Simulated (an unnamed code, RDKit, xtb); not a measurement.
# CH10ClPSi3: ranking a sample of isomers

A sample of isomers of CH10ClPSi3 is drawn. Aim: find which of them has the lowest free energy at 298.15 K, then its properties. The sample is small against all isomers, and the most stable one of this formula need not be in it.

Plan: many cheap relaxations first (GFN2-xTB), then density-functional screening, relaxation at r2SCAN-D4/def2-SVP, vibrations (at GFN2-xTB) and a final energy. The numbers are computed, not measured.

### 1 Candidates

Isomers were taken from a list of plausible structures; this is a sample, not all of them. That gives 8 candidates.

| label | SMILES | spin |
| --- | --- | --- |
| c146 | C[Si@H](Cl)P([SiH3])[SiH3] | singlet |
| c446 | [SiH3]C([SiH3])[Si@H](P)Cl | singlet |
| c493 | [SiH3][C@@H]([SiH2]P)[SiH2]Cl | singlet |
| c528 | C[SiH2][P@@]([SiH3])[SiH2]Cl | singlet |
| c756 | [SiH3][C@@H](Cl)[Si@@H]([SiH3])P | singlet |
| c758 | [SiH3]P([SiH3])[SiH2]CCl | singlet |
| c772 | [SiH3][SiH2]C[Si@H](P)Cl | singlet |
| c811 | [SiH3][Si]([SiH3])(P)CCl | singlet |

Candidates are built by distance geometry, with a force field where one applies, in up to four conformers (letters a to d).

### 2 Search with GFN2-xTB

All 29 starts are relaxed the same way. One of them, c756c (taken from a list of plausible isomers, embedded by distance geometry and MMFF94), in full:

The input, start.xyz:

```xyz
16
c756c
C     -1.243138    -0.154188     0.434685
Cl    -0.074708    -1.349661     1.050869
P     -1.677272     2.968832    -0.720963
Si    -2.380716    -1.002121    -0.688415
Si    -0.290473     1.225021    -0.325234
Si     0.817064     0.675372    -2.232032
H     -3.190912    -2.003998    -0.019666
H     -3.366039    -0.007077    -1.278459
H     -1.728306    -1.591189    -1.843430
H     -1.783018     0.227627     1.306111
H      0.671274     1.774323     0.597041
H      1.762771    -0.460388    -2.043886
H     -0.142189     0.281982    -3.312062
H      1.582738     1.855890    -2.777393
H     -2.298510     2.484034    -1.876409
H     -0.715431     3.780363    -1.377378
```

The run is started by

```
$ xtb start.xyz --gfn 2 --opt
```

Standard output (excerpt; [...] marks lines left out):

```text
* xtb version 6.7.1
[...]
          :  # basis functions                  64          :
[...]
          :  # electrons                        38          :
[...]
          :  Hamiltonian                  GFN2-xTB          :
[...]
          :  net charge                          0          :
          :  unpaired electrons                  0          :
[...]
   *** convergence criteria satisfied after 15 iterations ***
[...]
   *** GEOMETRY OPTIMIZATION CONVERGED AFTER 16 ITERATIONS ***
[...]
   *** convergence criteria satisfied after 3 iterations ***
[...]
         ::                     SUMMARY                     ::
         :::::::::::::::::::::::::::::::::::::::::::::::::::::
         :: total energy             -19.472392765789 Eh    ::
         :: gradient norm              0.000334928873 Eh/a0 ::
         :: HOMO-LUMO gap              3.958630545662 eV    ::
         ::.................................................::
         :: SCC energy               -19.610113691827 Eh    ::
         :: -> isotropic ES            0.039931942520 Eh    ::
         :: -> anisotropic ES         -0.000600299194 Eh    ::
         :: -> anisotropic XC          0.005124765521 Eh    ::
         :: -> dispersion             -0.016299769025 Eh    ::
         :: repulsion energy           0.137720926038 Eh    ::
         :: add. restraining           0.000000000000 Eh    ::
         :: total charge               0.000000000000 e     ::
         :::::::::::::::::::::::::::::::::::::::::::::::::::::
[...]
        19        2.0000           -0.3755386             -10.2189 (HOMO)
        20                         -0.2300616              -6.2603 (LUMO)
[...]
     #   Z          covCN         q      C6AA      α(0)
     1   6          3.555    -0.151    24.495     7.227
     2  17          1.107    -0.257   107.359    15.852
     3  15          2.882    -0.289   173.898    23.696
     4  14          3.770     0.458    97.954    18.939
     5  14          3.775     0.403    99.303    19.069
     6  14          3.689     0.381   100.203    19.175
     7   1          0.919    -0.077     4.823     3.435
     8   1          0.918    -0.093     5.340     3.614
     9   1          0.918    -0.090     5.229     3.576
    10   1          0.925     0.027     2.632     2.537
    11   1          0.914    -0.079     4.893     3.460
    12   1          0.919    -0.084     5.046     3.513
    13   1          0.917    -0.094     5.358     3.620
    14   1          0.917    -0.097     5.469     3.658
[...]
     #   Z sym  total        # sym  WBO       # sym  WBO       # sym  WBO
 ---------------------------------------------------------------------------
     1   6      3.835 --    10      0.989     2      0.942     4      0.872
                             5      0.851
     2  17      1.006 --     1      0.942
     3  15      3.082 --    16      0.985    15      0.979     5      0.943
     4  14      3.605 --     9      0.899     7      0.898     8      0.891
                             1      0.872
     5  14      3.614 --     3      0.943    11      0.873     1      0.851
                             6      0.805
     6  14      3.637 --    12      0.900    14      0.900    13      0.894
                             5      0.805
     7   1      0.993 --     4      0.898
     8   1      0.991 --     4      0.891
     9   1      0.992 --     4      0.899
[...]
molecular dipole:
                 x           y           z       tot (Debye)
 q only:        0.120      -0.005      -0.919
   full:        0.037       0.059      -0.599       1.532
molecular quadrupole (traceless):
[...]
          | TOTAL ENERGY              -19.472392765789 Eh   |
          | GRADIENT NORM               0.000334928873 Eh/α |
          | HOMO-LUMO GAP               3.958630545662 eV   |
           -------------------------------------------------
[...]
```

Hardware: 4 threads of Arm Neoverse V1, shared host.

### 3 The minima found

29 of the 29 relaxations converged. 29 distinct structures remain, the lowest 22 here:

| label | start | SMILES after | spin | energy (kcal/mol) |
| --- | --- | --- | --- | --- |
| c528c | drawn | C[SiH2][P@@]([SiH3])[SiH2]Cl | singlet | 0.0 |
| c528a | drawn | C[SiH2][P@@]([SiH3])[SiH2]Cl | singlet | 0.0 |
| c528d | drawn | C[SiH2][P@@]([SiH3])[SiH2]Cl | singlet | 0.1 |
| c528b | drawn | C[SiH2][P@@]([SiH3])[SiH2]Cl | singlet | 0.2 |
| c146c | drawn | C[Si@H](Cl)P([SiH3])[SiH3] | singlet | 0.4 |
| c146b | drawn | C[Si@H](Cl)P([SiH3])[SiH3] | singlet | 0.7 |
| c146a | drawn | C[Si@H](Cl)P([SiH3])[SiH3] | singlet | 0.7 |
| c493d | drawn | [SiH3][C@@H]([SiH2]P)[SiH2]Cl | singlet | 15.6 |
| c493a | drawn | [SiH3][C@@H]([SiH2]P)[SiH2]Cl | singlet | 16.2 |
| c493c | drawn | [SiH3][C@@H]([SiH2]P)[SiH2]Cl | singlet | 17.0 |
| c493b | drawn | [SiH3][C@@H]([SiH2]P)[SiH2]Cl | singlet | 17.1 |
| c446c | drawn | [SiH3]C([SiH3])[Si@H](P)Cl | singlet | 17.8 |
| c446b | drawn | [SiH3]C([SiH3])[Si@H](P)Cl | singlet | 17.9 |
| c446d | drawn | [SiH3]C([SiH3])[Si@H](P)Cl | singlet | 18.4 |
| c446a | drawn | [SiH3]C([SiH3])[Si@H](P)Cl | singlet | 18.8 |
| c772b | drawn | [SiH3][SiH2]C[Si@H](P)Cl | singlet | 24.4 |
| c772d | drawn | [SiH3][SiH2]C[Si@H](P)Cl | singlet | 25.0 |
| c772a | drawn | [SiH3][SiH2]C[Si@H](P)Cl | singlet | 25.0 |
| c772c | drawn | [SiH3][SiH2]C[Si@H](P)Cl | singlet | 25.0 |
| c758b | drawn | [SiH3]P([SiH3])[SiH2]CCl | singlet | 31.5 |
| c758a | drawn | [SiH3]P([SiH3])[SiH2]CCl | singlet | 31.9 |
| c758c | drawn | [SiH3]P([SiH3])[SiH2]CCl | singlet | 32.4 |

### 4 Screening with a density functional

A choice of the minima (the low ones first, few conformers of a pattern, up to a cap) and the lowest that fell apart get a single point at r2SCAN-D4/def2-SVP on the tight-binding geometry, and one at HF/STO-3G for comparison. The lowest singlets are also tried as triplets at the same geometry (label ending in t). Within 30 kcal/mol but not screened, among others: c528d, c528b, c146a, c493c, c493b, c446d, c446a, c772a, c772c. The first, c528c:

The input, input.yaml:

```yaml
basis:
  gaussian:
    orbitals: def2-SVP
crystal:
  periodic: [false, false, false]
  atoms:
    - {symbol: C, position_ang: [0.113403, 1.295614, 2.098644]}
    - {symbol: Cl, position_ang: [-3.025944, 1.134209, -0.820260]}
    - {symbol: P, position_ang: [0.091658, 2.538863, -1.151343]}
    - {symbol: Si, position_ang: [-0.080326, 2.879334, 1.061382]}
    - {symbol: Si, position_ang: [2.109078, 1.637920, -1.393694]}
    - {symbol: Si, position_ang: [-1.179435, 0.756403, -1.517238]}
    - {symbol: H, position_ang: [0.065205, 1.525121, 3.158802]}
    - {symbol: H, position_ang: [1.066198, 0.807336, 1.907466]}
    - {symbol: H, position_ang: [-0.677208, 0.582449, 1.878443]}
    - {symbol: H, position_ang: [0.979418, 3.841947, 1.380966]}
    - {symbol: H, position_ang: [-1.400876, 3.477378, 1.273256]}
    - {symbol: H, position_ang: [2.265127, 0.365084, -0.681195]}
    - {symbol: H, position_ang: [2.296620, 1.408289, -2.823824]}
    - {symbol: H, position_ang: [3.066759, 2.609159, -0.871741]}
    - {symbol: H, position_ang: [-0.724422, -0.477021, -0.869557]}
    - {symbol: H, position_ang: [-1.251910, 0.550961, -2.960805]}
hamiltonian:
  xc: {name: r2SCAN}
  dispersion: d4
scf:
  lower_state_search: "off"
```

The run is started by

```
$ dft run input.yaml --threads 4 --pin off --max-ram 7830MiB --events-out events.jsonl --progress --plain --runs-dir runs
```

Standard output (excerpt; [...] marks lines left out):

```text
Warning: RAYON_NUM_THREADS=4 ignored (pool sized by the plan → 4); use --threads N
Functional definition: r2SCAN
  name "r2SCAN"
[...]
1728 factors; their error is unknown
[...]
mean field -46627.04463434 eV, -1713.5122853662 hartree, gradient 4.6e-6 eV, S^2 0.000000; 0 other end points of the search recorded, 0 dependent functions left out
reference -46627.04464691 eV, -1713.5122858279 hartree; 45, 45 occupied and 109, 109 virtual orbitals, 1728 factors
Total energy: -46627.19108893 eV, -1713.5176674729 hartree
Checks for a lower state left out: stability, starts, cluster_reference, orbital_swaps, neighbouring_geometries, increment
```

Run time: 2.5 s. Hardware: 4 threads of Arm Neoverse V1, shared host; peak memory 0.23 GiB.

Relative energies in kcal/mol, each column from its lowest structure that stays in one piece:

| label | SMILES | spin | GFN2-xTB | HF/STO-3G | r2SCAN-D4/def2-SVP |
| --- | --- | --- | --- | --- | --- |
| c146c | C[Si@H](Cl)P([SiH3])[SiH3] | singlet | 0.4 | 0.0 | 0.0 |
| c146b | C[Si@H](Cl)P([SiH3])[SiH3] | singlet | 0.7 | 2.2 | 1.8 |
| c528a | C[SiH2][P@@]([SiH3])[SiH2]Cl | singlet | 0.0 | 3.4 | 3.1 |
| c528c | C[SiH2][P@@]([SiH3])[SiH2]Cl | singlet | 0.0 | 3.9 | 3.6 |
| c446c | [SiH3]C([SiH3])[Si@H](P)Cl | singlet | 17.8 | 15.3 | 15.0 |
| c446b | [SiH3]C([SiH3])[Si@H](P)Cl | singlet | 17.9 | 15.7 | 15.3 |
| c493d | [SiH3][C@@H]([SiH2]P)[SiH2]Cl | singlet | 15.6 | 16.2 | 15.4 |
| c772b | [SiH3][SiH2]C[Si@H](P)Cl | singlet | 24.4 | 9.2 | 16.2 |
| c493a | [SiH3][C@@H]([SiH2]P)[SiH2]Cl | singlet | 16.2 | 15.8 | 16.4 |
| c772d | [SiH3][SiH2]C[Si@H](P)Cl | singlet | 25.0 | 9.8 | 16.9 |
| c146ct | C[Si@H](Cl)P([SiH3])[SiH3] | triplet | – | – | 122.9 |
| c528at | C[SiH2][P@@]([SiH3])[SiH2]Cl | triplet | – | – | 124.0 |

### 5 Refinement at r2SCAN-D4/def2-SVP

5 candidates are relaxed at r2SCAN-D4/def2-SVP (chosen among the lowest in one piece, one conformer a pattern). The first, c146c:

The input, input.yaml:

```yaml
crystal:
  periodic: [false, false, false]
  atoms:
    - {symbol: C, position_ang: [-0.421546, -0.790538, 1.001422]}
    - {symbol: Cl, position_ang: [0.350317, 1.263768, -1.307485]}
    - {symbol: P, position_ang: [2.334307, -1.645326, -0.754907]}
    - {symbol: Si, position_ang: [1.059260, -0.021804, 0.094723]}
    - {symbol: Si, position_ang: [1.005172, -2.565108, -2.289755]}
    - {symbol: Si, position_ang: [3.789141, -0.512665, -2.002586]}
    - {symbol: H, position_ang: [-0.972650, -0.036005, 1.554647]}
    - {symbol: H, position_ang: [-1.110690, -1.264834, 0.307333]}
    - {symbol: H, position_ang: [-0.085483, -1.546294, 1.704459]}
    - {symbol: H, position_ang: [1.902010, 0.770681, 0.991800]}
    - {symbol: H, position_ang: [-0.010118, -3.317693, -1.551023]}
    - {symbol: H, position_ang: [1.850691, -3.454100, -3.083743]}
    - {symbol: H, position_ang: [0.358496, -1.579369, -3.158574]}
    - {symbol: H, position_ang: [4.583765, -1.519458, -2.701622]}
    - {symbol: H, position_ang: [3.148754, 0.378461, -2.971248]}
    - {symbol: H, position_ang: [4.606598, 0.264931, -1.074058]}
basis:
  gaussian:
    orbitals: def2-SVP
hamiltonian:
  xc: r2scan
  dispersion: d4
scf:
  lower_state_search: off
relax:
  f_tol: 0.006
```

The run is started by

```
$ dft run input.yaml --threads 4 --pin off --max-ram 7830MiB --events-out events.jsonl --progress --plain --runs-dir runs
```

Standard output:

```text
Warning: RAYON_NUM_THREADS=4 ignored (pool sized by the plan → 4); use --threads N
The last accepted step is kept in runs//last_step.txt (removed where the run ends without a failure and the disk answers)
[... 2 set-up lines as earlier in the session ...]
  parameter k0 = 0.174
  parameter k1 = 0.065
  parameter a1 = 4.9479
  exchange = r2scan_x(k0 = k0, k1 = k1, a1 = a1)
  correlation = r2scan_c
these checks for a lower state are left out or cut short: stability, starts, cluster_reference, orbital_swaps, neighbouring_geometries, increment
1728 factors; their error is unknown
mean field evaluation 1: about -46621.5872 eV, gradient 4.7e1 eV
mean field evaluation 2: about -46617.5678 eV, gradient 5.8e1 eV
mean field evaluation 4: about -46627.2957 eV, gradient 2.8e0 eV
mean field evaluation 8: about -46627.3189 eV, gradient 5.5e-2 eV
mean field evaluation 16: about -46627.1994 eV, gradient 5.8e-4 eV
mean field -46627.19944199 eV, -1713.5179744423 hartree, gradient 4.1e-6 eV, S^2 0.000000; 0 other end points of the search recorded, 0 dependent functions left out
the calculation of the forces begins
reference -46627.19945460 eV, -1713.5179749056 hartree; 45, 45 occupied and 109, 109 virtual orbitals, 1728 factors
relax step   1: F+E_penalty+E_count = -46627.34583950 eV  Δ(F+E_penalty+E_count) = +0.000e0 eV  max|allowed force component| = 1.015e0 eV/Å  Δτ_max = 0.0000 Å  (17 SCF iters, accepted)
these checks for a lower state are left out or cut short: stability, starts, cluster_reference, orbital_swaps, neighbouring_geometries, increment
1728 factors; their error is unknown
mean field -46627.33300108 eV, -1713.5228826484 hartree, gradient 1.8e-6 eV, S^2 0.000000; 0 other end points of the search recorded, 0 dependent functions left out
the calculation of the forces begins
reference -46627.33301381 eV, -1713.5228831161 hartree; 45, 45 occupied and 109, 109 virtual orbitals, 1728 factors
relax step   2: F+E_penalty+E_count = -46627.47882439 eV  Δ(F+E_penalty+E_count) = -1.330e-1 eV  max|allowed force component| = 2.727e-1 eV/Å  Δτ_max = 0.0638 Å  (18 SCF iters, accepted)
these checks for a lower state are left out or cut short: stability, starts, cluster_reference, orbital_swaps, neighbouring_geometries, increment
1728 factors; their error is unknown
mean field evaluation 32: about -46627.3473 eV, gradient 5.0e-5 eV
mean field -46627.34730657 eV, -1713.5234083651 hartree, gradient 1.5e-6 eV, S^2 0.000000; 0 other end points of the search recorded, 0 dependent functions left out
the calculation of the forces begins
reference -46627.34731931 eV, -1713.5234088334 hartree; 45, 45 occupied and 109, 109 virtual orbitals, 1728 factors
relax step   3: F+E_penalty+E_count = -46627.49303050 eV  Δ(F+E_penalty+E_count) = -1.421e-2 eV  max|allowed force component| = 1.266e-1 eV/Å  Δτ_max = 0.0569 Å  (19 SCF iters, accepted)
[... from here on, the SCF cycles and remarks between the steps are left out ...]
relax step   4: F+E_penalty+E_count = -46627.49659737 eV  Δ(F+E_penalty+E_count) = -3.567e-3 eV  max|allowed force component| = 4.087e-2 eV/Å  Δτ_max = 0.0181 Å  (20 SCF iters, accepted)
relax step   5: F+E_penalty+E_count = -46627.49871318 eV  Δ(F+E_penalty+E_count) = -2.116e-3 eV  max|allowed force component| = 4.385e-2 eV/Å  Δτ_max = 0.0251 Å  (20 SCF iters, accepted)
relax step   6: F+E_penalty+E_count = -46627.49888342 eV  Δ(F+E_penalty+E_count) = -1.702e-4 eV  max|allowed force component| = 1.882e-1 eV/Å  Δτ_max = 0.1105 Å  (19 SCF iters, accepted)
relax step   7: F+E_penalty+E_count = -46627.50380502 eV  Δ(F+E_penalty+E_count) = -4.922e-3 eV  max|allowed force component| = 2.730e-2 eV/Å  Δτ_max = 0.0800 Å  (19 SCF iters, accepted)
relax step   8: F+E_penalty+E_count = -46627.50504402 eV  Δ(F+E_penalty+E_count) = -1.239e-3 eV  max|allowed force component| = 1.235e-2 eV/Å  Δτ_max = 0.0508 Å  (19 SCF iters, accepted)
relax step   9: F+E_penalty+E_count = -46627.50243266 eV  Δ(F+E_penalty+E_count) = +2.611e-3 eV  max|allowed force component| = 1.713e-1 eV/Å  Δτ_max = 0.1958 Å  (17 SCF iters, rejected (line search))
relax step  10: F+E_penalty+E_count = -46627.50434550 eV  Δ(F+E_penalty+E_count) = +6.985e-4 eV  max|allowed force component| = 8.216e-2 eV/Å  Δτ_max = 0.0527 Å  (19 SCF iters, rejected (line search))
relax step  11: F+E_penalty+E_count = -46627.50554028 eV  Δ(F+E_penalty+E_count) = -4.963e-4 eV  max|allowed force component| = 1.135e-2 eV/Å  Δτ_max = 0.0253 Å  (20 SCF iters, accepted)
relax step  12: F+E_penalty+E_count = -46627.50664807 eV  Δ(F+E_penalty+E_count) = -1.108e-3 eV  max|allowed force component| = 6.198e-2 eV/Å  Δτ_max = 0.0978 Å  (18 SCF iters, accepted)
relax step  13: F+E_penalty+E_count = -46627.50697081 eV  Δ(F+E_penalty+E_count) = -3.227e-4 eV  max|allowed force component| = 8.316e-2 eV/Å  Δτ_max = 0.0655 Å  (19 SCF iters, accepted)
relax step  14: F+E_penalty+E_count = -46627.50765248 eV  Δ(F+E_penalty+E_count) = -6.817e-4 eV  max|allowed force component| = 4.970e-2 eV/Å  Δτ_max = 0.0111 Å  (21 SCF iters, accepted)
relax step  15: F+E_penalty+E_count = -46627.50830590 eV  Δ(F+E_penalty+E_count) = -6.534e-4 eV  max|allowed force component| = 2.056e-2 eV/Å  Δτ_max = 0.0226 Å  (20 SCF iters, accepted)
relax step  16: F+E_penalty+E_count = -46627.50905889 eV  Δ(F+E_penalty+E_count) = -7.530e-4 eV  max|allowed force component| = 2.747e-2 eV/Å  Δτ_max = 0.0627 Å  (19 SCF iters, accepted)
relax step  17: F+E_penalty+E_count = -46627.50938781 eV  Δ(F+E_penalty+E_count) = -3.289e-4 eV  max|allowed force component| = 4.844e-2 eV/Å  Δτ_max = 0.0843 Å  (19 SCF iters, accepted)
relax step  18: F+E_penalty+E_count = -46627.50974058 eV  Δ(F+E_penalty+E_count) = -3.528e-4 eV  max|allowed force component| = 2.219e-2 eV/Å  Δτ_max = 0.0203 Å  (20 SCF iters, accepted)
relax step  19: F+E_penalty+E_count = -46627.50997637 eV  Δ(F+E_penalty+E_count) = -2.358e-4 eV  max|allowed force component| = 7.999e-3 eV/Å  Δτ_max = 0.0172 Å  (20 SCF iters, accepted)
relax step  20: F+E_penalty+E_count = -46627.51016309 eV  Δ(F+E_penalty+E_count) = -1.867e-4 eV  max|allowed force component| = 1.767e-2 eV/Å  Δτ_max = 0.0399 Å  (19 SCF iters, accepted)
relax step  21: F+E_penalty+E_count = -46627.51024639 eV  Δ(F+E_penalty+E_count) = -8.330e-5 eV  max|allowed force component| = 8.685e-3 eV/Å  Δτ_max = 0.0303 Å  (20 SCF iters, accepted)
relax step  22: F+E_penalty+E_count = -46627.51026899 eV  Δ(F+E_penalty+E_count) = -2.260e-5 eV  max|allowed force component| = 7.586e-3 eV/Å  Δτ_max = 0.0076 Å  (13 SCF iters, accepted)
these checks for a lower state are left out or cut short: stability, starts, cluster_reference, orbital_swaps, neighbouring_geometries, increment
1728 factors; their error is unknown
mean field -46627.36231887 eV, -1713.5239600572 hartree, gradient 1.5e-6 eV, S^2 0.000000; 0 other end points of the search recorded, 0 dependent functions left out
the calculation of the forces begins
reference -46627.36233153 eV, -1713.5239605224 hartree; 45, 45 occupied and 109, 109 virtual orbitals, 1728 factors
relax step  23: F+E_penalty+E_count = -46627.51029186 eV  Δ(F+E_penalty+E_count) = -2.287e-5 eV  max|allowed force component| = 3.393e-3 eV/Å  Δτ_max = 0.0058 Å  (12 SCF iters, accepted)
Total energy: -46627.51030452 eV, -1713.5293984295 hartree
Atom 0 at    -0.424399    -0.775827     0.900370 Å, force    -0.001731     0.001940    -0.000615 eV/Å
Atom 1 at     0.692646     1.361509    -1.224437 Å, force     0.000293    -0.002292     0.001470 eV/Å
Atom 2 at     2.429385    -1.763192    -0.644154 Å, force     0.000594     0.000875    -0.000438 eV/Å
Atom 3 at     1.168225    -0.098323     0.200436 Å, force     0.001006     0.002423    -0.000556 eV/Å
Atom 4 at     0.979990    -2.547310    -2.195189 Å, force     0.001482    -0.000724     0.003393 eV/Å
Atom 5 at     3.722038    -0.532235    -2.041767 Å, force     0.001676    -0.000767     0.001481 eV/Å
Atom 6 at    -1.004519     0.029482     1.378249 Å, force     0.000801     0.000192    -0.000617 eV/Å
Atom 7 at    -1.048294    -1.221487     0.109613 Å, force    -0.000593    -0.000385    -0.000481 eV/Å
Atom 8 at    -0.212710    -1.550595     1.654866 Å, force     0.000594    -0.002134     0.000813 eV/Å
Atom 9 at     1.981160     0.590666     1.241758 Å, force    -0.000245    -0.000091     0.000447 eV/Å
Atom 10 at     0.027468    -3.483712    -1.527541 Å, force    -0.001066    -0.000190    -0.000619 eV/Å
Atom 11 at     1.774474    -3.298167    -3.212190 Å, force    -0.000054    -0.001151    -0.001249 eV/Å
Atom 12 at     0.207935    -1.462712    -2.873376 Å, force    -0.001030     0.000584    -0.001506 eV/Å
Atom 13 at     4.825983    -1.415619    -2.520523 Å, force    -0.002225     0.001415     0.000421 eV/Å
Atom 14 at     2.971172    -0.012081    -3.222704 Å, force     0.000208     0.001016    -0.000682 eV/Å
Atom 15 at     4.297471     0.604250    -1.264027 Å, force     0.000291    -0.000711    -0.001262 eV/Å
Dipole moment:    -0.165880    -0.126837     0.139554 e Å
Checks for a lower state left out: stability, starts, cluster_reference, orbital_swaps, neighbouring_geometries, increment
```

It took 73 s on 4 threads of Arm Neoverse V1, shared host; peak memory 0.24 GiB.

Energy change by step (eV): 0.0000, -0.1330, -0.1472, -0.1508, -0.1529, -0.1530, -0.1580, -0.1592, -0.1566, -0.1585, -0.1597, -0.1608, -0.1611, -0.1618, -0.1625, -0.1632, -0.1635, -0.1639, -0.1641, -0.1643, -0.1644, -0.1644, -0.1645.

After the run. Bond lengths: C1–Si4 1.867 Å, Cl2–Si4 2.095 Å, P3–Si4 2.253 Å, P3–Si5 2.263 Å, P3–Si6 2.267 Å, C1–H7 1.102 Å, C1–H8 1.101 Å, C1–H9 1.102 Å, Si4–H10 1.490 Å, Si5–H11 1.493 Å, Si5–H12 1.493 Å, Si5–H13 1.494 Å, Si6–H14 1.493 Å, Si6–H15 1.493 Å, Si6–H16 1.493 Å. Some angles: C1–Si4–Cl2 108.3°, C1–Si4–P3 110.5°, Cl2–Si4–P3 112.8°, Si4–P3–Si5 98.9°, Si4–P3–Si6 98.6°, Si5–P3–Si6 97.5°, C1–Si4–H10 111.8°, Cl2–Si4–H10 106.1°, P3–Si4–H10 107.4°, Si4–C1–H7 110.3°.

(Part 1 of 2 ends here.)
